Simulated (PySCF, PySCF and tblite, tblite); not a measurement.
**C7H9NO2: a path driven as a shift of bonds, and NMR exchange**

How fast is a shift of bonds in C7H9NO2 (`CCC/N=C/C#CC(=O)O`), and when do the exchanging lines merge?

Programs: PySCF 2.14.0 with density-fitted response routines of our own, and tblite 0.8.0. All values are computed, except where a source is named. Atoms count from 0 throughout.

## 1. The starting structure

19 atoms, charge 0, multiplicity 1; geometry from: force field or distance geometry start.

Bonds of the start (Å): C0–C1 1.51, C0–H10 1.09, C0–H11 1.10, C0–H12 1.10, C1–C2 1.54, C1–H13 1.09, C1–H14 1.09, C2–H15 1.10, C2–H16 1.09, C2–N3 1.46, C4–C5 1.43, C4–H17 1.09, C5–C6 1.21, C6–C7 1.43, C7–O8 1.22, C7–O9 1.34, N3–C4 1.28, O9–H18 0.98.

## 2. GFN2-xTB relaxation, start minimum

The job: settings as JSON, then the geometry in Å.

```
{"job": {"xc": "GFN2-xTB", "basis": "xTB", "kind": "relax"}, "charge": 0, "multiplicity": 1}
C     -2.780200     0.388000    -1.480100
C     -2.705800    -0.378900    -0.181400
C     -1.584900     0.130900     0.747900
N     -0.292500    -0.141900     0.126700
C      0.683500     0.335900     0.811400
C      1.945100     0.053500     0.194100
C      3.012700    -0.183800    -0.314900
C      4.282400    -0.479200    -0.912900
O      5.187700    -1.055200    -0.332200
O      4.382000    -0.071600    -2.187500
H     -1.873300     0.287600    -2.067400
H     -2.966500     1.452300    -1.291600
H     -3.623100     0.014300    -2.075700
H     -3.657100    -0.302000     0.347800
H     -2.543900    -1.436900    -0.389200
H     -1.726400     1.211800     0.926500
H     -1.668000    -0.374400     1.714800
H      0.632800     0.909100     1.740700
H      5.285800    -0.350200    -2.444200
```

The run is started by

```bash
$ OMP_NUM_THREADS=1 python ens_run.py task.json out
```

The driver reads the study from task.json and runs its stages one after another.

The log of the run:

```text
step      E/eV     max force
  0    -830.96238    2.520
  1    -831.07367    1.586
  2    -831.10909    1.979
  3    -831.12604    1.047
  4    -831.14433    0.405
  5    -831.15193    0.285
  6    -831.16233    0.483
  7    -831.16771    0.222
  8    -831.17143    0.236
  9    -831.17474    0.221
 10    -831.17730    0.201
 11    -831.17971    0.137
 12    -831.18117    0.079
 13    -831.18236    0.098
 14    -831.18364    0.134
 15    -831.18498    0.122
 16    -831.18610    0.069
 17    -831.18701    0.074
 18    -831.18775    0.074
 19    -831.18831    0.055
 20    -831.18867    0.043
 21    -831.18892    0.035
 22    -831.18917    0.052
 23    -831.18950    0.055
 24    -831.18997    0.057
 25    -831.19064    0.060
 26    -831.19155    0.082
 27    -831.19262    0.090
 28    -831.19368    0.086
 29    -831.19453    0.058
 30    -831.19520    0.062
 31    -831.19587    0.067
 32    -831.19666    0.075
 33    -831.19755    0.078
 34    -831.19848    0.073
 35    -831.19942    0.080
 36    -831.20035    0.087
 37    -831.20121    0.072
 38    -831.20202    0.064
 39    -831.20288    0.088
 40    -831.20396    0.101
 41    -831.20539    0.107
 42    -831.20698    0.111
 43    -831.20724    0.264
 44    -831.20957    0.119
 45    -831.21077    0.093
 46    -831.21246    0.103
 47    -831.21497    0.134
 48    -831.21747    0.140
 49    -831.21961    0.089
 50    -831.22078    0.114
 51    -831.22181    0.114
 52    -831.22302    0.091
 53    -831.22702    0.254
 54    -831.22902    0.192
 55    -831.23194    0.157
 56    -831.23340    0.102
 57    -831.23447    0.116
 58    -831.23593    0.101
 59    -831.23895    0.114
 60    -831.24164    0.114
 61    -831.24359    0.138
 62    -831.24558    0.153
 63    -831.24766    0.106
 64    -831.24904    0.160
 65    -831.24988    0.214
 66    -831.25074    0.166
 67    -831.25174    0.140
 68    -831.25377    0.072
 69    -831.25490    0.106
 70    -831.25590    0.060
 71    -831.25628    0.080
 72    -831.25660    0.055
 73    -831.25722    0.054
 74    -831.25785    0.088
 75    -831.25832    0.050
 76    -831.25873    0.050
 77    -831.25919    0.064
 78    -831.25969    0.058
 79    -831.26005    0.039
 80    -831.26032    0.035
 81    -831.26056    0.055
 82    -831.26084    0.074
 83    -831.26109    0.068
 84    -831.26125    0.044
 85    -831.26134    0.022
 86    -831.26141    0.020
 87    -831.26147    0.018
 88    -831.26153    0.023
 89    -831.26160    0.024
 90    -831.26169    0.027
 91    -831.26178    0.024
 92    -831.26185    0.018
 93    -831.26191    0.018
 94    -831.26196    0.022
 95    -831.26201    0.017
 96    -831.26205    0.011
 97    -831.26207    0.010
 98    -831.26209    0.012
 99    -831.26211    0.013
100    -831.26212    0.011
101    -831.26214    0.008
102    -831.26215    0.007
103    -831.26217    0.009
104    -831.26219    0.010
105    -831.26221    0.010
106    -831.26223    0.011
107    -831.26225    0.010
108    -831.26227    0.008
109    -831.26229    0.010
110    -831.26231    0.012
111    -831.26233    0.009
112    -831.26234    0.010
113    -831.26235    0.009
114    -831.26237    0.009
115    -831.26238    0.006
116    -831.26238    0.005
117    -831.26239    0.007
118    -831.26241    0.011
119    -831.26242    0.009
120    -831.26244    0.008
121    -831.26246    0.009
122    -831.26248    0.013
123    -831.26251    0.020
124    -831.26255    0.021
125    -831.26259    0.015
126    -831.26264    0.016
127    -831.26269    0.017
128    -831.26273    0.019
129    -831.26275    0.022
130    -831.26276    0.031
131    -831.26277    0.009
132    -831.26277    0.007
133    -831.26278    0.009
134    -831.26279    0.009
135    -831.26280    0.010
136    -831.26282    0.014
137    -831.26283    0.014
138    -831.26285    0.011
139    -831.26288    0.014
140    -831.26290    0.018
141    -831.26293    0.024
142    -831.26297    0.024
143    -831.26302    0.020
144    -831.26309    0.022
145    -831.26316    0.035
146    -831.26322    0.033
147    -831.26327    0.031
148    -831.26332    0.019
149    -831.26336    0.024
150    -831.26340    0.015
151    -831.26341    0.012
152    -831.26343    0.008
153    -831.26343    0.009
154    -831.26344    0.006
155    -831.26344    0.005
156    -831.26345    0.006
157    -831.26345    0.008
158    -831.26346    0.007
159    -831.26346    0.006
160    -831.26347    0.006
161    -831.26348    0.008
162    -831.26348    0.008
163    -831.26349    0.008
164    -831.26350    0.009
165    -831.26351    0.009
166    -831.26352    0.011
167    -831.26354    0.009
168    -831.26356    0.011
169    -831.26358    0.016
170    -831.26361    0.018
171    -831.26366    0.022
172    -831.26371    0.015
173    -831.26375    0.014
174    -831.26379    0.026
175    -831.26385    0.024
176    -831.26390    0.048
177    -831.26396    0.028
178    -831.26401    0.023
179    -831.26404    0.016
180    -831.26406    0.019
181    -831.26408    0.017
182    -831.26409    0.010
183    -831.26411    0.017
184    -831.26413    0.016
185    -831.26414    0.011
186    -831.26415    0.009
187    -831.26416    0.009
188    -831.26418    0.007
189    -831.26419    0.007
190    -831.26419    0.006
191    -831.26420    0.015
192    -831.26420    0.007
193    -831.26421    0.011
194    -831.26422    0.013
195    -831.26422    0.020
196    -831.26423    0.009
197    -831.26423    0.010
198    -831.26424    0.015
199    -831.26425    0.017
200    -831.26426    0.021
201    -831.26427    0.011
202    -831.26427    0.005
203    -831.26428    0.004
204    -831.26428    0.005
205    -831.26429    0.004
206    -831.26429    0.006
207    -831.26429    0.006
208    -831.26429    0.003
```

The energy fell by 0.302 eV, and the atoms moved 0.43 Å (root mean square).

## 3. Relaxed scan, to the middle

The job: settings as JSON, then the geometry in Å.

```
{"job": {"xc": "GFN2-xTB", "basis": "xTB", "coordinate": [["d", [18, 9], 1], ["d", [18, 8], -1]], "kind": "drive"}, "charge": 0, "multiplicity": 1}
C     -2.555683     0.519787    -1.346932
C     -2.722986    -0.408766    -0.150949
C     -1.692050    -0.116939     0.945747
N     -0.392218    -0.476436     0.487336
C      0.526564     0.383123     0.437026
C      1.820152     0.072712    -0.029606
C      2.934997    -0.127910    -0.448857
C      4.285986    -0.386559    -0.867858
O      5.212380    -0.538371    -0.116627
O      4.392860    -0.434147    -2.201533
H     -1.570415     0.393128    -1.790444
H     -2.669303     1.559582    -1.045446
H     -3.303921     0.298959    -2.104087
H     -3.722109    -0.291484     0.272514
H     -2.601801    -1.444234    -0.470567
H     -1.758462     0.940304     1.256980
H     -1.909502    -0.754326     1.809157
H      0.403515     1.433514     0.751596
H      5.312192    -0.612688    -2.454965
```

The log of the run:

```text
point  coordinate     E/eV
  0     -1.236     -831.24060
  1     -1.102     -831.17028
  2     -0.967     -831.05257
  3     -0.832     -830.88804
  4     -0.692     -830.67609
  5     -0.547     -830.42251
  6     -0.387     -830.14310
  7     -0.205     -829.89109
  8     -0.000     -829.78295
```

The highest point is number 8, 33.6 kcal/mol above the first.

## 4. Relaxed scan, from the middle, back

The job: settings as JSON, then the geometry in Å.

```
{"job": {"xc": "GFN2-xTB", "basis": "xTB", "coordinate": [["d", [18, 9], 1], ["d", [18, 8], -1]], "kind": "drive"}, "charge": 0, "multiplicity": 1}
C     -2.556203     0.522755    -1.333156
C     -2.724458    -0.413651    -0.142747
C     -1.703011    -0.117043     0.963512
N     -0.402046    -0.472222     0.508153
C      0.517200     0.386766     0.456710
C      1.793613     0.078124    -0.054683
C      2.884100    -0.118913    -0.536981
C      4.153437    -0.366532    -1.116341
O      5.221504    -0.569221    -0.464615
O      4.376491    -0.411147    -2.363802
H     -1.568059     0.404881    -1.773889
H     -2.676568     1.560057    -1.024732
H     -3.299757     0.301684    -2.095306
H     -3.727219    -0.307994     0.275770
H     -2.594884    -1.446747    -0.467919
H     -1.775421     0.940351     1.273762
H     -1.927068    -0.756350     1.823585
H      0.403901     1.435165     0.781386
H      5.547838    -0.635423    -1.759633
```

The log of the run:

```text
point  coordinate     E/eV
  0     -0.209     -829.89738
  1     -0.395     -830.15690
  2     -0.559     -830.44492
  3     -0.707     -830.70090
  4     -0.848     -830.91222
  5     -0.987     -831.07349
  6     -1.125     -831.18490
  7     -1.264     -831.24901
```

## 5. Relaxed scan, from the middle, on

job is that of step 4.

The log of the run:

```text
point  coordinate     E/eV
  0      0.208     -829.89267
  1      0.395     -830.15359
  2      0.558     -830.43901
  3      0.707     -830.69783
  4      0.848     -830.90789
  5      0.987     -831.06906
  6      1.125     -831.18095
  7      1.264     -831.24447
```

## 6. Nudged elastic band, leg 1

The job: settings as JSON, then the geometry in Å.

```
{"job": {"xc": "GFN2-xTB", "basis": "xTB", "kind": "neb"}, "charge": 0, "multiplicity": 1}
C     -2.587252     0.531501    -1.336987
C     -2.727382    -0.415596    -0.152115
C     -1.691333    -0.120111     0.938718
N     -0.392283    -0.474644     0.473997
C      0.526202     0.385358     0.425971
C      1.820497     0.075049    -0.039452
C      2.937986    -0.127374    -0.450826
C      4.290980    -0.391427    -0.860246
O      5.207519    -0.565939    -0.101831
O      4.411901    -0.416774    -2.193285
H     -1.602238     0.431861    -1.787881
H     -2.721152     1.564529    -1.020748
H     -3.335349     0.305061    -2.092704
H     -3.724676    -0.321041     0.281200
H     -2.590948    -1.444883    -0.485490
H     -1.760234     0.936340     1.251885
H     -1.900797    -0.759154     1.802941
H      0.403899     1.434770     0.744451
H      5.331968    -0.601109    -2.439752
```

The log of the run:

```text
image   E - E0 / eV
  0       0.0000
  1       0.2553
  2       1.4819
  3       0.4576
  4       0.0118
  5       0.0005
  6      -0.0009
```

The highest point is number 2, 34.2 kcal/mol above the first.

## 7. Saddle search, leg 1

The job: settings as JSON, then the geometry in Å.

```
{"job": {"xc": "GFN2-xTB", "basis": "xTB", "kind": "saddle"}, "charge": 0, "multiplicity": 1}
C     -2.548707     0.525137    -0.956792
C     -2.719966    -0.414086     0.230398
C     -1.701108    -0.123421     1.340140
N     -0.401558    -0.474748     0.878367
C      0.518520     0.383095     0.826085
C      1.789525     0.077543     0.299533
C      2.868754    -0.117902    -0.207011
C      4.149283    -0.363406    -0.760533
O      5.198300    -0.567166    -0.079503
O      4.405454    -0.405101    -2.001586
H     -1.560943     0.406031    -1.396896
H     -2.668469     1.561929    -0.647532
H     -3.291681     0.307787    -1.719994
H     -3.723962    -0.308344     0.644803
H     -2.586289    -1.445983    -0.095983
H     -1.775014     0.930886     1.657985
H     -1.922419    -0.768925     2.196087
H      0.411429     1.428151     1.162744
H      5.558850    -0.631476    -1.370313
```

The log of the run:

```text
step      E/eV     max force
  0    -829.78258   0.0596
  1    -829.78512   0.2423
  2    -829.78423   0.0605
  3    -829.78571   0.0527
  4    -829.78639   0.0813
  5    -829.78645   0.1037
  6    -829.78673   0.0136
  7    -829.78672   0.0797
  8    -829.78678   0.0374
  9    -829.78676   0.0035
lowest wavenumbers (cm-1): -1778.4 12.3 42.8 64.4 68.3 106.3
```

Point group C1; 1 imaginary mode, 1778i cm⁻¹, carried by H18. Steps downhill from it reached both ends.

## 8. Shieldings, start: PBE0/pcSseg-1

The job: settings as JSON, then the geometry in Å.

```
{"job": {"kind": "nmr", "xc": "PBE0", "basis": "pcSseg-1", "pop": false}, "charge": 0, "multiplicity": 1}
C     -2.555683     0.519787    -1.346932
C     -2.722986    -0.408766    -0.150949
C     -1.692050    -0.116939     0.945747
N     -0.392218    -0.476436     0.487336
C      0.526564     0.383123     0.437026
C      1.820152     0.072712    -0.029606
C      2.934997    -0.127910    -0.448857
C      4.285986    -0.386559    -0.867858
O      5.212380    -0.538371    -0.116627
O      4.392860    -0.434147    -2.201533
H     -1.570415     0.393128    -1.790444
H     -2.669303     1.559582    -1.045446
H     -3.303921     0.298959    -2.104087
H     -3.722109    -0.291484     0.272514
H     -2.601801    -1.444234    -0.470567
H     -1.758462     0.940304     1.256980
H     -1.909502    -0.754326     1.809157
H      0.403515     1.433514     0.751596
H      5.312192    -0.612688    -2.454965
```

The log of the run:

```text
coarse grid: 16416 points
cycle   1  E = -476.4166363044  dE =  1.697e+00  |g| = 9.818e-01  |ddm| = 4.266e+00
cycle   2  E = -476.0076438016  dE =  4.090e-01  |g| = 1.762e+00  |ddm| = 2.738e+00
cycle   3  E = -476.5817179659  dE = -5.741e-01  |g| = 3.520e-01  |ddm| = 2.041e+00
cycle   4  E = -476.6050250611  dE = -2.331e-02  |g| = 9.281e-02  |ddm| = 3.382e-01
cycle   5  E = -476.6063495960  dE = -1.325e-03  |g| = 2.782e-02  |ddm| = 8.539e-02
cycle   6  E = -476.6065167334  dE = -1.671e-04  |g| = 9.959e-03  |ddm| = 3.721e-02
cycle   7  E = -476.6065350522  dE = -1.832e-05  |g| = 4.326e-03  |ddm| = 1.046e-02
cycle   8  E = -476.6065388856  dE = -3.833e-06  |g| = 1.057e-03  |ddm| = 3.803e-03
final grid: 160216 points
cycle   9  E = -476.6864073431  dE = -3.469e-05  |g| = 1.301e-02  |ddm| = 8.153e-02
cycle  10  E = -476.6863564066  dE =  5.094e-05  |g| = 2.105e-02  |ddm| = 3.072e-02
cycle  11  E = -476.6864394089  dE = -8.300e-05  |g| = 3.582e-03  |ddm| = 2.007e-02
cycle  12  E = -476.6864418744  dE = -2.466e-06  |g| = 5.101e-04  |ddm| = 2.830e-03
cycle  13  E = -476.6864419152  dE = -4.075e-08  |g| = 1.986e-04  |ddm| = 4.398e-04
cycle  14  E = -476.6864419215  dE = -6.332e-09  |g| = 9.827e-05  |ddm| = 2.038e-04
cycle  15  E = -476.6864419236  dE = -2.144e-09  |g| = 3.157e-05  |ddm| = 1.030e-04
cycle  16  E = -476.6864419239  dE = -2.312e-10  |g| = 7.495e-06  |ddm| = 2.809e-05
converged SCF energy = -476.6864419239

GIAO shielding tensors (ppm)
atom      isotropic    diamagn.    paramagn.     s11        s22        s33       span
  0 C      173.235     248.086     -74.851    159.575    174.595    185.536     25.961
  1 C      159.787     247.289     -87.501    154.381    156.023    168.959     14.578
  2 C      118.327     247.565    -129.238     98.498    110.967    145.517     47.019
  3 N     -170.001     331.511    -501.512   -602.423   -163.800    256.219    858.641
  4 C       41.674     262.835    -221.161    -60.183     71.782    113.424    173.607
  5 C       94.456     250.298    -155.842      9.106     24.019    250.244    241.138
  6 C       99.412     251.602    -152.191     29.368     39.226    229.640    200.272
  7 C       28.695     251.446    -222.751    -76.215     78.902     83.398    159.613
  8 O     -124.079     400.167    -524.246   -376.684   -254.894    259.341    636.026
  9 O      118.831     389.668    -270.837    -38.125    146.014    248.604    286.729
 10 H       30.906      31.915      -1.008     25.913     30.679     36.127     10.214
 11 H       31.319      30.041       1.278     27.753     28.887     37.316      9.563
 12 H       30.615      27.566       3.049     26.098     27.842     37.905     11.808
 13 H       30.046      28.340       1.706     25.438     28.450     36.250     10.812
 14 H       29.624      30.354      -0.729     25.881     27.822     35.171      9.290
 15 H       28.626      31.567      -2.942     25.577     28.184     32.116      6.539
 16 H       27.103      29.724      -2.621     23.815     25.774     31.721      7.905
 17 H       23.866      32.007      -8.141     22.248     23.524     25.826      3.577
 18 H       25.281      25.582      -0.301     19.928     22.476     33.440     13.513
```

It took 67 s on 1 thread of Arm Neoverse N1, shared host; peak memory 0.95 GiB.

In short: HOMO -7.83 eV, LUMO -1.74 eV; dipole 2.53 D.

## 9. Shieldings, saddle of leg 1: PBE0/pcSseg-1

The job: settings as JSON, then the geometry in Å.

```
{"job": {"kind": "nmr", "xc": "PBE0", "basis": "pcSseg-1", "pop": false}, "charge": 0, "multiplicity": 1}
C     -2.638751     0.544972    -0.926307
C     -2.740514    -0.416890     0.250501
C     -1.674910    -0.129850     1.315335
N     -0.390258    -0.480893     0.811901
C      0.520854     0.383527     0.723297
C      1.797988     0.076844     0.213727
C      2.908712    -0.122204    -0.218946
C      4.207729    -0.372849    -0.725173
O      5.220708    -0.638532    -0.010890
O      4.518350    -0.358663    -1.954003
H     -1.668433     0.453669    -1.409701
H     -2.765754     1.573889    -0.594255
H     -3.409283     0.325121    -1.660958
H     -3.724732    -0.331584     0.714240
H     -2.610080    -1.441503    -0.099087
H     -1.735486     0.923858     1.638004
H     -1.859858    -0.776843     2.178998
H      0.406151     1.435638     1.034844
H      5.637568    -0.647705    -1.281526
```

The log of the run:

```text
coarse grid: 16416 points
cycle   1  E = -476.3644479452  dE =  1.749e+00  |g| = 9.719e-01  |ddm| = 4.410e+00
cycle   2  E = -476.0962763946  dE =  2.682e-01  |g| = 1.557e+00  |ddm| = 2.620e+00
cycle   3  E = -476.5440572887  dE = -4.478e-01  |g| = 1.609e-01  |ddm| = 1.703e+00
cycle   4  E = -476.5485735251  dE = -4.516e-03  |g| = 9.080e-02  |ddm| = 2.263e-01
cycle   5  E = -476.5503462410  dE = -1.773e-03  |g| = 3.041e-02  |ddm| = 9.510e-02
cycle   6  E = -476.5505575865  dE = -2.113e-04  |g| = 8.806e-03  |ddm| = 3.550e-02
cycle   7  E = -476.5505721112  dE = -1.452e-05  |g| = 4.404e-03  |ddm| = 9.269e-03
cycle   8  E = -476.5505764149  dE = -4.304e-06  |g| = 7.970e-04  |ddm| = 3.615e-03
final grid: 160216 points
cycle   9  E = -476.6323008291  dE = -3.615e-05  |g| = 1.295e-02  |ddm| = 9.713e-02
cycle  10  E = -476.6322621183  dE =  3.871e-05  |g| = 1.925e-02  |ddm| = 2.910e-02
cycle  11  E = -476.6323344407  dE = -7.232e-05  |g| = 1.905e-03  |ddm| = 1.783e-02
cycle  12  E = -476.6323351849  dE = -7.442e-07  |g| = 4.721e-04  |ddm| = 1.606e-03
cycle  13  E = -476.6323352197  dE = -3.481e-08  |g| = 2.288e-04  |ddm| = 5.580e-04
cycle  14  E = -476.6323352312  dE = -1.142e-08  |g| = 7.196e-05  |ddm| = 2.454e-04
cycle  15  E = -476.6323352321  dE = -9.128e-10  |g| = 3.364e-05  |ddm| = 6.980e-05
cycle  16  E = -476.6323352323  dE = -2.277e-10  |g| = 7.159e-06  |ddm| = 2.965e-05
converged SCF energy = -476.6323352323

GIAO shielding tensors (ppm)
atom      isotropic    diamagn.    paramagn.     s11        s22        s33       span
  0 C      173.283     248.527     -75.245    159.243    174.833    185.772     26.529
  1 C      159.830     247.245     -87.415    154.607    155.766    169.118     14.511
  2 C      117.945     247.672    -129.727     97.971    111.073    144.792     46.820
  3 N     -176.205     331.469    -507.674   -617.711   -169.947    259.043    876.754
  4 C       42.479     263.177    -220.698    -59.678     73.996    113.120    172.798
  5 C       85.128     249.357    -164.229      0.825     14.836    239.724    238.899
  6 C      103.644     245.278    -141.634     36.619     42.545    231.769    195.150
  7 C        9.773     242.715    -232.941    -61.354    -11.270    101.944    163.298
  8 O      -83.764     398.109    -481.873   -216.021    -64.432     29.161    245.181
  9 O      -83.770     391.735    -475.505   -216.017    -64.101     28.808    244.825
 10 H       30.907      32.506      -1.599     25.952     30.660     36.109     10.157
 11 H       31.280      30.234       1.046     27.698     28.816     37.326      9.628
 12 H       30.573      28.032       2.541     26.039     27.795     37.886     11.846
 13 H       29.990      28.131       1.858     25.355     28.429     36.185     10.830
 14 H       29.603      30.433      -0.830     25.852     27.788     35.169      9.317
 15 H       28.588      31.203      -2.615     25.568     28.135     32.063      6.495
 16 H       27.032      29.139      -2.107     23.779     25.663     31.654      7.875
 17 H       23.815      31.799      -7.983     22.194     23.364     25.888      3.694
 18 H       10.709      27.207     -16.498     -0.902     12.038     20.990     21.891
```

It took 65 s on 1 thread of Arm Neoverse N1, shared host; peak memory 1.1 GiB.

This run: HOMO -8.03 eV, LUMO -1.99 eV; dipole 3.48 D.

[end of part 1 of 2]
